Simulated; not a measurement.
# TiSi8Mo3: the cost of one run

Program: an electronic-structure code. Level of theory: DFT PBE, scalar-relativistic, plane waves, PAW. These are calculated values, not measurements.

### Step 1. The system as given

Symmetry: P4/mmm, No. 123, tetragonal system. The conventional cell has a = 4.781 Å, b = 4.781 Å, c = 8.304 Å, α = 90.00°, β = 90.00°, γ = 90.00°. Ti (site symmetry 4/mmm) has 10 Si at 2.76 to 2.77 Å as nearest neighbours. Si (site symmetry 2mm) is surrounded by 5 Si at 2.76 to 2.77 Å and 2 Ti at 2.76 Å and 3 Mo at 2.76 to 2.77 Å. Si (site symmetry 4mm) has 5 Si at 2.76 to 2.77 Å and 4 Mo at 2.76 Å and 1 Ti at 2.77 Å as nearest neighbours. Si (site symmetry 4mm) has 5 Si at 2.76 to 2.77 Å and 5 Mo at 2.76 to 2.77 Å as nearest neighbours. Mo (site symmetry mmm) has 10 Si at 2.76 to 2.77 Å as nearest neighbours. Mo (site symmetry 4/mmm) has 10 Si at 2.76 to 2.77 Å as nearest neighbours.

Coordinates:

```cif
data_structure
_symmetry_space_group_name_H-M 'P 1'
_symmetry_Int_Tables_number 1
_cell_length_a 4.7808
_cell_length_b 4.7808
_cell_length_c 8.3044
_cell_angle_alpha 90.000
_cell_angle_beta 90.000
_cell_angle_gamma 90.000
_cell_volume 189.80
loop_
_atom_site_label
_atom_site_type_symbol
_atom_site_fract_x
_atom_site_fract_y
_atom_site_fract_z
_atom_site_occupancy
Ti1 Ti 0.00000 0.00000 0.50000 1
Si1 Si 0.00000 0.50000 0.33300 1
Si2 Si 0.00000 0.00000 0.83300 1
Si3 Si 0.50000 0.50000 0.83300 1
Si4 Si 0.50000 0.00000 0.33300 1
Si5 Si 0.00000 0.50000 0.66700 1
Si6 Si 0.00000 0.00000 0.16700 1
Si7 Si 0.50000 0.50000 0.16700 1
Si8 Si 0.50000 0.00000 0.66700 1
Mo1 Mo 0.00000 0.50000 0.00000 1
Mo2 Mo 0.50000 0.50000 0.50000 1
Mo3 Mo 0.50000 0.00000 0.00000 1
```

The start is an ordering of an alloy on its end members' structure types: elements ordered on the sites of the Si2Mo type, Ti/Mo on Mo (P4/mmm, No. 123).

### Step 2. The guess as it stands, on a coarse mesh

input.yaml reads:

```yaml
crystal:
  lattice:
    - [4.78076776, 0.0, 0.0]
    - [0.0, 4.78076776, 0.0]
    - [0.0, 0.0, 8.30444214]
  atoms:
    - { symbol: Ti, position: [0.0, 0.0, 0.5] }
    - { symbol: Si, position: [0.0, 0.5, 0.333] }
    - { symbol: Si, position: [0.0, 0.0, 0.833] }
    - { symbol: Si, position: [0.5, 0.5, 0.833] }
    - { symbol: Si, position: [0.5, 0.0, 0.333] }
    - { symbol: Si, position: [0.0, 0.5, 0.667] }
    - { symbol: Si, position: [0.0, 0.0, 0.167] }
    - { symbol: Si, position: [0.5, 0.5, 0.167] }
    - { symbol: Si, position: [0.5, 0.0, 0.667] }
    - { symbol: Mo, position: [0.0, 0.5, 0.0] }
    - { symbol: Mo, position: [0.5, 0.5, 0.5] }
    - { symbol: Mo, position: [0.5, 0.0, 0.0] }
basis:
  ecutwfc: 420
kpoints:
  mp_grid: { grid: [4, 4, 2] }
hamiltonian:
  xc: pbe
scf:
  occupations: { method: gaussian, width: 0.1 }
  lower_state_search: "off"
output:
  forces: true
  stress: true
  eigenvalues: true
```

Command:

```sh
$ dft run input.yaml --threads 1 --pin off --max-ram 2560MiB --backend cpu --events-out ev --progress --plain --runs-dir out
```

Q: Estimate wall time and peak memory on 1 thread of AMD EPYC (Zen 3), shared host.

About 12 s, with a peak of 0.49 GiB.
